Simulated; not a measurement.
**Na: structure types compared**

2 trial structures of Na are relaxed, then compared.

Program: an electronic-structure code. Level of theory: DFT PBEsol, scalar-relativistic, plane waves, PAW. These are calculated values, not measurements.

## (1) Starting point

Symmetry: R-3m, No. 166, trigonal system. The conventional cell has a = 4.581 Å, b = 4.581 Å, c = 12.744 Å, α = 90.00°, β = 90.00°, γ = 120.00°. Na (site symmetry 3m) has 3 Na at 3.07 Å as nearest neighbours.

Coordinates:

```xyz
2
Lattice="2.2907 1.3226 4.2479 -2.2907 1.3226 4.2479 0.0000 -2.6451 4.2479" Properties=species:S:1:pos:R:3 pbc="T T T"
Na    0.0000    0.0000    2.8997
Na    0.0000    0.0000    9.8440
```

This is candidate A: grey arsenic (A7) type (R-3m, No. 166).

## (2) A first look at the start (candidate A)

input.yaml

```yaml
crystal:
  lattice:
    - [2.2907392572, 1.3225589268, 4.2479013087]
    - [-2.2907392572, 1.3225589268, 4.2479013087]
    - [0.0, -2.6451178536, 4.2479013087]
  atoms:
    - { symbol: Na, position: [0.22754, 0.22754, 0.22754] }
    - { symbol: Na, position: [0.77246, 0.77246, 0.77246] }
basis:
  ecutwfc: 420
kpoints:
  mp_grid: { grid: [6, 6, 6] }
hamiltonian:
  xc: pbesol
scf:
  occupations: { method: gaussian, width: 0.1 }
  lower_state_search: "off"
output:
  forces: true
  stress: true
  eigenvalues: true
```

What it wrote, cut to the lines that bear on the results:

```text
Warning: RAYON_NUM_THREADS=1 ignored (pool sized by the plan → 1); use --threads N
[...]
Pseudopotentials: kind: paw
Pseudopotential: Na, paw, valence charge 9, recommended cutoff 420 eV (normal), Na.paw
Functional definition: PBEsol
[...]
Crystal: 2 atoms, lattice volume = 77.218 Å³
Basis set: ecut = 420 eV, 1545 PW (Γ), exchange–correlation on 72×72×72 points (8 copies of the dense FFT grid, shifted against one another)
Bands: 13, of which v1, the nominal top of the filled ones, is band 9 counted from 1 (8 counted from 0)
Symmetry: 12 space group operations
Space group: R-3m (ITA 166), of the structure as read, at distance tolerance 4.3e-5 Å
k-points: 32 of 216
[...]
SCF iter   1: F=—  HF=-2951.360333 eV  |F-HF|=—  |Δ(HF+E_count)|=         —  Δρ=1.71e-3  dr2=1.54e-3  ethr=1.77e-3  ⟨swp⟩=4.2  Hψ=2090  notcnv=0
[...]
SCF iter   6: F=-2951.358597 eV  HF=-2951.358597 eV  |F-HF|=6.11e-8  |Δ(HF+E_count)|=   5.80e-7  Δρ=1.11e-5  dr2=9.01e-8  ethr=5.56e-10  ⟨swp⟩=3.1  Hψ=1754  notcnv=0
[...]
SCF converged after 6 iterations
Free energy (F): -2951.358597 eV
[...]
E sigma→0 (E₀):  -2951.356469 eV
Entropy (-TS):   -0.004255 eV (-2.128 meV/atom)
Fermi energy:    1.661367 eV
[...]
--- Forces (eV/Å), atoms counted from 1 ---
  atom   1  Na     0.00000000    -0.00000000     0.49240194
  atom   2  Na     0.00000000     0.00000000    -0.49240194
[...]
--- Stress (GPa, compression-positive) ---
        0.342065       0.000000       0.000000
        0.000000       0.342065      -0.000000
        0.000000      -0.000000       0.483382
  P = ⅓ Tr σ = 0.3892 GPa (3.892 kbar)
--- Band table (eV; the first three rows and the last of 32) ---
  k-point 0: bands = ["-51.4524", "-51.4386", "-23.5608", "-23.5608", "-23.5484", "-23.5061", "-23.5019", "-23.5019", "-1.6301", "6.3590", "6.3800", "7.9507", "7.9507"]
[...]
```

Run time: 1.7 s. Hardware: 1 thread of an x86-64 CPU, shared host; peak memory 0.38 GiB.

The probe gives pressure 0.4 GPa, largest force 0.49 eV/Å, gap on this mesh none (metal). Stress or forces are large, so a loose relaxation on a coarse mesh comes first.

## (3) Coarse relaxation (candidate A)

input.yaml: that of step 2 with these lines changed.

```diff
@@ -21 +21,6 @@
   eigenvalues: true
+relax:
+  adjacent_minimum: "off"
+  f_tol: 0.04
+  max_steps: 70
+  cell: { stress_tol: 0.4 }
```

What it wrote:

```text
Warning: RAYON_NUM_THREADS=1 ignored (pool sized by the plan → 1); use --threads N
Engine: dft, x86_64-unknown-linux-gnu
Pseudopotentials: kind: paw
Pseudopotential: Na, paw, valence charge 9, recommended cutoff 420 eV (normal), Na.paw
Functional definition: PBEsol
  exchange = pbesol_x
  correlation = pbesol_c
Crystal: 2 atoms, lattice volume = 77.218 Å³
Basis set: ecut = 420 eV, 1545 PW (Γ), exchange–correlation on 72×72×72 points (8 copies of the dense FFT grid, shifted against one another)
Bands: 13, of which v1, the nominal top of the filled ones, is band 9 counted from 1 (8 counted from 0)
Symmetry: 12 space group operations
Space group: R-3m (ITA 166), of the structure as read, at distance tolerance 4.3e-5 Å
k-points: 32 of 216
Non-local potential: Na, projectors of the file, l = 0: 3, l = 1: 2, l = 2: 1
PAW form: soft (Blöchl's): semilocal exchange-correlation on the pseudo side does not see the compensation charge
PAW frozen core: Na, regenerated for the run's functional, and the local potential with it (the file was generated under x = pbe(κ = 0.804, μ = 0.2195149727645171), c = pbe(β = 0.06672455060314922))
PAW one-centre angular grid: Na, 110 points (default); XC on 64 Gauss nodes
Initial density: superposition of atomic densities (neutral atoms: chi_scale 0, normalization atom), corrected by the library's trained network
Initial wavefunctions: pseudopotential atomic-orbital guess
Functional: x = pbesol(κ = 0.804, μ = 0.12345679012345678), c = pbesol(β = 0.046)
SCF iter   1: F=—  HF=-2951.360333 eV  |F-HF|=—  |Δ(HF+E_count)|=         —  Δρ=1.71e-3  dr2=1.54e-3  ethr=1.77e-3  ⟨swp⟩=4.2  Hψ=2090  notcnv=0
preconditioner: auto → Kerker (q_TF=auto, 2.140 Å⁻¹)  [metal: Δε(μ)=0.097 eV  Ē_g=4.507 eV  σ=0.100 eV  W_gap=0.49  n_scr=14 (ndim 8)  ℏωp=6.0 eV  f_vac=0.000  D(μ)=0.85/eV (n_scr^D=0)]
SCF iter   2: F=—  HF=-2951.358724 eV  |F-HF|=—  |Δ(HF+E_count)|=   1.61e-3  Δρ=7.31e-4  dr2=5.26e-4  ethr=8.54e-6  ⟨swp⟩=2.4  Hψ=900  notcnv=0
SCF iter   3: F=—  HF=-2951.358614 eV  |F-HF|=—  |Δ(HF+E_count)|=   1.09e-4  Δρ=2.84e-4  dr2=1.14e-4  ethr=2.92e-6  ⟨swp⟩=2.0  Hψ=608  notcnv=0
SCF iter   4: F=—  HF=-2951.358627 eV  |F-HF|=—  |Δ(HF+E_count)|=   1.25e-5  Δρ=3.31e-4  dr2=3.26e-5  ethr=6.33e-7  ⟨swp⟩=2.0  Hψ=672  notcnv=0
SCF iter   5: F=—  HF=-2951.358598 eV  |F-HF|=—  |Δ(HF+E_count)|=   2.91e-5  Δρ=5.16e-5  dr2=1.14e-6  ethr=1.81e-7  ⟨swp⟩=2.0  Hψ=672  notcnv=0
SCF iter   6: F=-2951.358597 eV  HF=-2951.358597 eV  |F-HF|=6.10e-8  |Δ(HF+E_count)|=   5.80e-7  Δρ=1.11e-5  dr2=9.01e-8  ethr=5.56e-10  ⟨swp⟩=3.1  Hψ=1750  notcnv=0
SCF 1 converged in 6 iterations: F = -2951.358597 eV  dr2 = 9.01e-8
relax step   1: F+E_penalty+E_count = -2951.35859687 eV  Δ(F+E_penalty+E_count) = +0.000e0 eV  max|allowed force component| = 4.924e-1 eV/Å  Δτ_max = 0.0000 Å  P = +0.389 GPa  Ω = 77.218 Å³  (6 SCF iters, dr2 threshold 1.00e-7 eV, accepted)
Crystal: 2 atoms, lattice volume = 76.153 Å³
Basis set: ecut = 420 eV, 1521 PW (Γ), exchange–correlation on 72×72×72 points (8 copies of the dense FFT grid, shifted against one another)
Initial density: handed on by an earlier stage of this run
Initial wavefunctions: those handed on with the density
iter 1 solved again at ethr=7.68e-7 eV; its pass at ethr=3.10e-3 eV (dr2=1.38e-4 eV) is discarded
SCF iter   1: F=—  HF=-2951.441707 eV  |F-HF|=—  |Δ(HF+E_count)|=         —  Δρ=4.65e-4  dr2=1.30e-4  ethr=7.68e-7  ⟨swp⟩=2.5  Hψ=3356  notcnv=0
preconditioner: auto → none  [insulator: Δε(μ)=0.103 eV  Ē_g=4.550 eV  σ=0.100 eV  W_gap=0.52  n_scr=14 (ndim 8)  ℏωp=6.0 eV  f_vac=0.000  D(μ)=0.97/eV (n_scr^D=2)  ε∞_Penn≈2.7]
SCF iter   2: F=—  HF=-2951.441719 eV  |F-HF|=—  |Δ(HF+E_count)|=   1.18e-5  Δρ=1.99e-4  dr2=1.83e-5  ethr=7.21e-7  ⟨swp⟩=2.2  Hψ=644  notcnv=0
SCF iter   3: F=—  HF=-2951.441733 eV  |F-HF|=—  |Δ(HF+E_count)|=   1.44e-5  Δρ=2.93e-5  dr2=3.34e-7  ethr=1.02e-7  ⟨swp⟩=2.0  Hψ=636  notcnv=0
SCF iter   4: F=-2951.441734 eV  HF=-2951.441734 eV  |F-HF|=2.54e-8  |Δ(HF+E_count)|=   8.28e-7  Δρ=6.21e-6  dr2=1.55e-8  ethr=1.11e-9  ⟨swp⟩=5.5  Hψ=2209  notcnv=0
SCF 2 converged in 4 iterations: F = -2951.441734 eV  dr2 = 1.55e-8
relax step   2: F+E_penalty+E_count = -2951.44173418 eV  Δ(F+E_penalty+E_count) = -8.314e-2 eV  max|allowed force component| = 3.588e-1 eV/Å  Δτ_max = 0.0966 Å  P = +0.275 GPa  Ω = 76.153 Å³  energy of the carried Pulay correction = +7.257e-6 eV  (4 SCF iters, dr2 threshold 2.00e-7 eV, accepted)
Crystal: 2 atoms, lattice volume = 74.594 Å³
Basis set: ecut = 420 eV, 1479 PW (Γ), exchange–correlation on 72×72×72 points (8 copies of the dense FFT grid, shifted against one another)
iter 1 solved again at ethr=1.34e-6 eV; its pass at ethr=3.10e-3 eV (dr2=2.41e-4 eV) is discarded
SCF iter   1: F=—  HF=-2951.538332 eV  |F-HF|=—  |Δ(HF+E_count)|=         —  Δρ=7.85e-4  dr2=2.66e-4  ethr=1.34e-6  ⟨swp⟩=2.2  Hψ=3344  notcnv=0
preconditioner: auto → none  [insulator: Δε(μ)=0.097 eV  Ē_g=4.632 eV  σ=0.100 eV  W_gap=0.51  n_scr=14 (ndim 8)  ℏωp=6.1 eV  f_vac=0.000  D(μ)=0.75/eV (n_scr^D=0)  ε∞_Penn≈2.7]
SCF iter   2: F=—  HF=-2951.538473 eV  |F-HF|=—  |Δ(HF+E_count)|=   1.41e-4  Δρ=3.62e-4  dr2=5.58e-5  ethr=1.34e-6  ⟨swp⟩=2.0  Hψ=626  notcnv=0
SCF iter   3: F=—  HF=-2951.538538 eV  |F-HF|=—  |Δ(HF+E_count)|=   6.50e-5  Δρ=2.20e-5  dr2=2.31e-7  ethr=3.10e-7  ⟨swp⟩=2.0  Hψ=643  notcnv=0
SCF iter   4: F=-2951.538539 eV  HF=-2951.538539 eV  |F-HF|=2.16e-8  |Δ(HF+E_count)|=   5.15e-7  Δρ=6.04e-6  dr2=1.90e-8  ethr=1.11e-9  ⟨swp⟩=5.7  Hψ=2201  notcnv=0
SCF 3 converged in 4 iterations: F = -2951.538539 eV  dr2 = 1.90e-8
relax step   3: F+E_penalty+E_count = -2951.53853853 eV  Δ(F+E_penalty+E_count) = -9.680e-2 eV  max|allowed force component| = 1.162e-2 eV/Å  Δτ_max = 0.1949 Å  P = +0.192 GPa  Ω = 74.594 Å³  energy of the carried Pulay correction = +1.806e-5 eV  (4 SCF iters, dr2 threshold 2.00e-7 eV, accepted)
[... from here on, the SCF cycles and remarks between the steps are left out ...]
relax step   4: F+E_penalty+E_count = -2951.58265103 eV  Δ(F+E_penalty+E_count) = -4.411e-2 eV  max|allowed force component| = 3.659e-2 eV/Å  Δτ_max = 0.0098 Å  P = +0.138 GPa  Ω = 74.346 Å³  energy of the carried Pulay correction = +1.980e-5 eV  (3 SCF iters, dr2 threshold 2.00e-7 eV, accepted)
relax step   5: F+E_penalty+E_count = -2951.61913061 eV  Δ(F+E_penalty+E_count) = -3.648e-2 eV  max|allowed force component| = 2.248e-3 eV/Å  Δτ_max = 0.0160 Å  P = +0.069 GPa  Ω = 74.024 Å³  energy of the carried Pulay correction = +2.206e-5 eV  (3 SCF iters, dr2 threshold 2.00e-7 eV, accepted)
relax step   6: F+E_penalty+E_count = -2951.64213067 eV  Δ(F+E_penalty+E_count) = -2.300e-2 eV  max|allowed force component| = 8.816e-4 eV/Å  Δτ_max = 0.0006 Å  P = -0.020 GPa  Ω = 73.320 Å³  energy of the carried Pulay correction = +2.706e-5 eV  (4 SCF iters, dr2 threshold 2.00e-7 eV, accepted)
relax step   7: F+E_penalty+E_count = -2951.64853823 eV  Δ(F+E_penalty+E_count) = -6.408e-3 eV  max|allowed force component| = 2.070e-4 eV/Å  Δτ_max = 0.0003 Å  P = -0.102 GPa  Ω = 72.574 Å³  energy of the carried Pulay correction = +3.240e-5 eV  (4 SCF iters, dr2 threshold 2.00e-7 eV, accepted)
relax step   8: F+E_penalty+E_count = -2951.65095237 eV  Δ(F+E_penalty+E_count) = -2.414e-3 eV  max|allowed force component| = 1.164e-2 eV/Å  Δτ_max = 0.0042 Å  P = -0.171 GPa  Ω = 71.352 Å³  energy of the carried Pulay correction = +4.126e-5 eV  (6 SCF iters, accepted)
relax step   9: F+E_penalty+E_count = -2951.67335828 eV  Δ(F+E_penalty+E_count) = -2.241e-2 eV  max|allowed force component| = 1.162e-2 eV/Å  Δτ_max = 0.0000 Å  P = +0.284 GPa  Ω = 71.352 Å³  stress off target by 9.59e-1 GPa  SCF on the basis re-selected at this cell (its energy is not comparable with the rows above)  (6 SCF iters)
relax step  10: F+E_penalty+E_count = -2951.69472540 eV  Δ(F+E_penalty+E_count) = -2.137e-2 eV  max|allowed force component| = 5.642e-3 eV/Å  Δτ_max = 0.0023 Å  P = +0.420 GPa  Ω = 69.896 Å³  energy of the carried Pulay correction = +1.166e-5 eV  (4 SCF iters, dr2 threshold 2.00e-7 eV, accepted)
relax step  11: F+E_penalty+E_count = -2951.71910347 eV  Δ(F+E_penalty+E_count) = -2.438e-2 eV  max|allowed force component| = 1.293e-2 eV/Å  Δτ_max = 0.0063 Å  P = +0.404 GPa  Ω = 69.534 Å³  energy of the carried Pulay correction = +1.492e-5 eV  (4 SCF iters, dr2 threshold 2.00e-7 eV, accepted)
relax step  12: F+E_penalty+E_count = -2951.72908100 eV  Δ(F+E_penalty+E_count) = -9.978e-3 eV  max|allowed force component| = 4.666e-2 eV/Å  Δτ_max = 0.0217 Å  P = +0.271 GPa  Ω = 70.237 Å³  energy of the carried Pulay correction = +9.895e-6 eV  (5 SCF iters, dr2 threshold 2.00e-7 eV, accepted)
relax step  13: F+E_penalty+E_count = -2951.72976320 eV  Δ(F+E_penalty+E_count) = -6.822e-4 eV  max|allowed force component| = 5.632e-2 eV/Å  Δτ_max = 0.0401 Å  P = -0.000 GPa  Ω = 72.240 Å³  energy of the carried Pulay correction = -5.104e-6 eV  (4 SCF iters, dr2 threshold 1.36e-7 eV, accepted)
relax step  14: F+E_penalty+E_count = -2951.73206207 eV  Δ(F+E_penalty+E_count) = -2.299e-3 eV  max|allowed force component| = 8.812e-4 eV/Å  Δτ_max = 0.0224 Å  P = -0.005 GPa  Ω = 72.337 Å³  energy of the carried Pulay correction = -5.934e-6 eV  (4 SCF iters, dr2 threshold 1.98e-7 eV, accepted)
Basis set: ecut = 420 eV, 1437 PW (Γ), exchange–correlation on 90×90×90 points (8 copies of the dense FFT grid, shifted against one another)
iter 1 solved again at ethr=1.53e-7 eV; its pass at ethr=3.10e-3 eV (dr2=2.75e-5 eV) is discarded
SCF iter   1: F=—  HF=-2951.735064 eV  |F-HF|=—  |Δ(HF+E_count)|=         —  Δρ=5.10e-4  dr2=7.53e-6  ethr=1.53e-7  ⟨swp⟩=2.9  Hψ=3037  notcnv=0
SCF iter   2: F=—  HF=-2951.734108 eV  |F-HF|=—  |Δ(HF+E_count)|=   9.56e-4  Δρ=2.52e-4  dr2=1.61e-6  ethr=4.18e-8  ⟨swp⟩=2.0  Hψ=646  notcnv=0
SCF iter   3: F=—  HF=-2951.733701 eV  |F-HF|=—  |Δ(HF+E_count)|=   4.07e-4  Δρ=4.35e-5  dr2=6.90e-8  ethr=8.94e-9  ⟨swp⟩=2.0  Hψ=703  notcnv=0
SCF iter   4: F=—  HF=-2951.733688 eV  |F-HF|=—  |Δ(HF+E_count)|=   1.28e-5  Δρ=2.33e-6  dr2=5.17e-9  ethr=3.83e-10  ⟨swp⟩=2.0  Hψ=708  notcnv=0
SCF iter   5: F=—  HF=-2951.733688 eV  |F-HF|=—  |Δ(HF+E_count)|=   5.85e-9  Δρ=7.10e-7  dr2=1.49e-9  ethr=7.11e-12  ⟨swp⟩=4.5  Hψ=1435  notcnv=0
SCF iter   6: F=-2951.733688 eV  HF=-2951.733688 eV  |F-HF|=2.18e-11  |Δ(HF+E_count)|=  7.86e-10  Δρ=1.23e-7  dr2=4.69e-12  ethr=7.11e-12  ⟨swp⟩=3.4  Hψ=1142  notcnv=0
SCF 15 converged in 6 iterations: F = -2951.733688 eV  dr2 = 4.69e-12
relax step  15: F+E_penalty+E_count = -2951.73368835 eV  Δ(F+E_penalty+E_count) = -1.626e-3 eV  max|allowed force component| = 9.015e-4 eV/Å  Δτ_max = 0.0000 Å  P = +0.051 GPa  Ω = 72.337 Å³  stress off target by 1.40e-1 GPa  SCF on the basis re-selected at this cell (its energy is not comparable with the rows above)  (6 SCF iters)
basis re-selected at this cell: Δ(F+E_penalty+E_count) = -1.626e-3 eV, ΔP = +0.056 GPa vs the last step (what re-selecting the basis moved, of the pressure what is left beyond the Pulay correction that the steps carried, after the strain that the cell walked since its last selection, with what the two solves' SCF thresholds leave and, on support functions, any second-order correction that the steps lacked; it is no measure of the basis error at this ecutwfc). The dense FFT grid was sized anew with the basis: this SCF ran on 45×45×45 points, the steps before it on 40×40×40, so part of this shift can come from that change (see relax.cell in the input reference). This SCF's stress stands 1.40e-1 GPa from its target on what of the cell is left free (relax.cell.stress_tol is 4.00e-1 GPa) and its largest allowed force component is 9.02e-4 eV/Å (relax.f_tol is 4.00e-2 eV/Å): within both
SCF converged after 6 iterations
Free energy (F): -2951.733688 eV
Harris-Foulkes:  -2951.733688 eV  (|F-HF|=2.18e-11)
Internal energy: -2951.729274 eV  (E = F + TS)
E sigma→0 (E₀):  -2951.731481 eV
Entropy (-TS):   -0.004414 eV (-2.207 meV/atom)
Fermi energy:    1.686377 eV
--- Per-component energies (eV) ---
  E_band       = -478.015621
  E_kinetic    = 240.437783
  E_local      = -2871.595960  (includes V_loc(G=0)·N_el)
  E_nonlocal   = 231.751464
  E_hartree    = 1048.454198
  E_xc         = -75.345918
  E_vxc        = -97.389812  (∫ρ·V_xc dr)
  E_paw        = -506.902293  (= ΣΔE_a)
  E_vpaw       = -78.127351  (= ΣTr[D̂ρ^β])
  E_aug_tail   = -0.000043  (compensation charges beyond the density's cutoff)
  E_ewald      = -1018.637893
  E_core_change = 0.109388  (= ΣΔE_core)
  E_smearing   = -0.004414  (= −TS)
  E_closure    = 0.000000  (closes the sum)
  Σ components = -2951.733688   (vs F -2951.733688, Δ=0.00e0)
--- Forces (eV/Å), atoms counted from 1 ---
  atom   1  Na    -0.00000000     0.00000000     0.00090155
  atom   2  Na     0.00000000    -0.00000000    -0.00090155
  max |Σ_I F_I| component: 1.08e-19 eV/Å
--- Stress (GPa, compression-positive) ---
        0.006823      -0.000000       0.000000
       -0.000000       0.006823      -0.000000
        0.000000      -0.000000       0.139806
  P = ⅓ Tr σ = 0.0512 GPa (0.512 kbar)
--- Band table (eV; the first three rows and the last of 32) ---
  k-point 0: bands = ["-50.8794", "-50.8771", "-22.9863", "-22.9515", "-22.9515", "-22.9460", "-22.9457", "-22.9457", "-1.5036", "2.4346", "2.9062", "11.9554", "11.9554"]
  k-point 1: bands = ["-50.8789", "-50.8770", "-22.9826", "-22.9580", "-22.9532", "-22.9528", "-22.9478", "-22.9477", "-1.0784", "2.5513", "3.5734", "8.5391", "10.0332"]
  k-point 2: bands = ["-50.8779", "-50.8767", "-22.9733", "-22.9708", "-22.9683", "-22.9551", "-22.9533", "-22.9522", "0.1764", "3.2930", "4.7030", "5.5899", "7.1211"]
  k-point 31: bands = ["-50.8783", "-50.8783", "-22.9663", "-22.9662", "-22.9486", "-22.9486", "-22.9486", "-22.9486", "-0.4373", "-0.4359", "7.5839", "7.5839", "12.0737"]
--- Relaxed structure (13 steps of the walk, 13 accepted, 2 SCFs on fresh bases) ---
  F+E_penalty+E_count = -2951.73368835 eV   max|allowed force component| = 9.015e-4 eV/Å   (the final SCF, on the basis selected at the relaxed cell)
  cell:  # Å, volume = 72.3372 Å³
    - [1.8651445018628132, 1.0768416802280456, 6.002691564953008]
    - [-1.8651445018628132, 1.0768416802280456, 6.002691564953008]
    - [-3.516424102316317e-34, -2.153683360456091, 6.002691564953008]
  atoms:
    - { symbol: Na, position: [0.2499717668186155, 0.2499717668186155, 0.2499717668186155] }
    - { symbol: Na, position: [0.7500282331813846, 0.7500282331813846, 0.7500282331813846] }
```

Run time: 12 s. Hardware: 1 thread of an x86-64 CPU, shared host; peak memory 0.42 GiB.

Relaxation path:

| step | energy from step 1 (eV/cell) | largest force component (eV/Å) | pressure (GPa) | volume (Å³) |
| --- | --- | --- | --- | --- |
| 1 | 0.0000 | 0.4924 | 0.39 | 77.22 |
| 2 | -0.0831 | 0.3588 | 0.28 | 76.15 |
| 3 | -0.1799 | 0.0116 | 0.19 | 74.59 |
| 4 | -0.2241 | 0.0366 | 0.14 | 74.35 |
| 5 | -0.2605 | 0.0022 | 0.07 | 74.02 |
| 6 | -0.2835 | 0.0009 | -0.02 | 73.32 |
| 7 | -0.2899 | 0.0002 | -0.10 | 72.57 |
| 8 | -0.2924 | 0.0116 | -0.17 | 71.35 |
| 9 | -0.3148 | 0.0116 | 0.28 | 71.35 |
| 10 | -0.3361 | 0.0056 | 0.42 | 69.90 |
| 11 | -0.3605 | 0.0129 | 0.40 | 69.53 |
| 12 | -0.3705 | 0.0467 | 0.27 | 70.24 |
| 13 | -0.3712 | 0.0563 | 0.00 | 72.24 |
| 14 | -0.3735 | 0.0009 | -0.01 | 72.34 |
| 15 | -0.3751 | 0.0009 | 0.05 | 72.34 |

Step 1 is the start. Steps 9, 15 each repeat the geometry before them on a plane-wave basis chosen anew, so the energy can jump there without any move.

Lengths and angles in the start's conventional setting:

|  | before | after | change |
| --- | --- | --- | --- |
| a (Å) | 4.581 | 3.730 | -18.6 % |
| b (Å) | 4.581 | 3.730 | -18.6 % |
| c (Å) | 12.744 | 18.008 | +41.3 % |
| volume (Å³/atom) | 38.61 | 36.17 | -6.3 % |
| shortest distance (Å) | 3.067 | 3.693 | +20.4 % |
| space group (0.01 Å) | R-3m | R-3m | same |

Forces and stress were held to the start's 12 operations: a distortion of lower symmetry was not tested.

## (4) Full relaxation (candidate A)

input.yaml

```yaml
crystal:
  lattice:
    - [1.8651445019, 1.0768416802, 3.0013457825]
    - [-1.8651445019, 1.0768416802, 3.0013457825]
    - [0.0, -2.1536833605, 3.0013457825]
  atoms:
    - { symbol: Na, position: [0.5, 0.5, 0.5] }
basis:
  ecutwfc: 420
kpoints:
  mp_grid: { grid: [18, 18, 18] }
hamiltonian:
  xc: pbesol
scf:
  occupations: { method: gaussian, width: 0.1 }
output:
  forces: true
  stress: true
  eigenvalues: true
relax:
  adjacent_minimum: "off"
  f_tol: 0.01
  max_steps: 80
  cell: { stress_tol: 0.05 }
```

What it wrote, cut to the lines that bear on the results:

```text
Warning: RAYON_NUM_THREADS=1 ignored (pool sized by the plan → 1); use --threads N
[...]
Pseudopotentials: kind: paw
Pseudopotential: Na, paw, valence charge 9, recommended cutoff 420 eV (normal), Na.paw
Functional definition: PBEsol
[...]
Crystal: 1 atoms, lattice volume = 36.169 Å³
Basis set: ecut = 420 eV, 719 PW (Γ), exchange–correlation on 50×50×50 points (8 copies of the dense FFT grid, shifted against one another)
Bands: 9, of which v1, the nominal top of the filled ones, is band 5 counted from 1 (4 counted from 0)
Symmetry: 12 space group operations
Space group: R-3m (ITA 166), of the structure as read, at distance tolerance 3.3e-5 Å
k-points: 580 of 5832
[...]
SCF iter   1: F=—  HF=-1475.871166 eV  |F-HF|=—  |Δ(HF+E_count)|=         —  Δρ=1.69e-3  dr2=4.62e-4  ethr=1.77e-3  ⟨swp⟩=5.0  Hψ=33417  notcnv=0
[...]
Fermi energy:    1.814165 eV
[...]
--- Forces (eV/Å), atoms counted from 1 ---
  atom   1  Na     0.00000000     0.00000000     0.00000000
[...]
--- Stress (GPa, compression-positive) ---
       -0.016170       0.000000       0.000000
        0.000000      -0.016170      -0.000000
        0.000000      -0.000000      -0.002471
  P = ⅓ Tr σ = -0.0116 GPa (-0.116 kbar)
--- Band table (eV; the first three rows and the last of 580) ---
  k-point 0: bands = ["-50.9128", "-22.9795", "-22.9795", "-22.9795", "-1.5182", "12.9705", "12.9705", "12.9969", "14.0952"]
[...]
--- Relaxed structure (3 steps of the walk, 3 accepted, 1 SCFs on fresh bases) ---
  F+E_penalty+E_count = -1475.87080355 eV   max|allowed force component| = 0.000e0 eV/Å   (the final SCF, on the basis selected at the relaxed cell)
  cell:  # Å, volume = 36.4099 Å³
    - [1.8609626569838114, 1.0744272909445916, 3.0349621781707894]
    - [-1.8609626569838114, 1.0744272909445916, 3.0349621781707894]
    - [1.1707383732377275e-33, -2.1488545819397427, 3.0349621781528904]
  atoms:
    - { symbol: Na, position: [0.49999999999999983, 0.49999999999999983, 0.5] }
```

Run time: 18 s. Hardware: 1 thread of an x86-64 CPU, shared host; peak memory 0.55 GiB.

Step by step:

```csv
step,energy from step 1 (eV/cell),largest force component (eV/Å),pressure (GPa),volume (Å³)
1,0.0000,0.0000,0.04,36.17
2,0.0000,0.0000,0.03,36.21
3,-0.0002,0.0000,-0.01,36.41
4,-0.0002,0.0000,-0.01,36.41
```

Step 1 is the start. Step 4 repeats the geometry before it on a plane-wave basis chosen anew for that cell, so its energy need not be comparable with the rows above.

Lengths and angles in the start's conventional setting:

|  | before | after | change |
| --- | --- | --- | --- |
| a (Å) | 3.730 | 3.722 | -0.2 % |
| b (Å) | 3.730 | 3.722 | -0.2 % |
| c (Å) | 9.004 | 9.105 | +1.1 % |
| volume (Å³/atom) | 36.17 | 36.41 | +0.7 % |
| shortest distance (Å) | 3.694 | 3.719 | +0.7 % |
| space group (0.01 Å) | R-3m | Fm-3m | changed |

Forces and stress were held to the start's 12 operations: a distortion of lower symmetry was not tested.

[end of part 1 of 2]
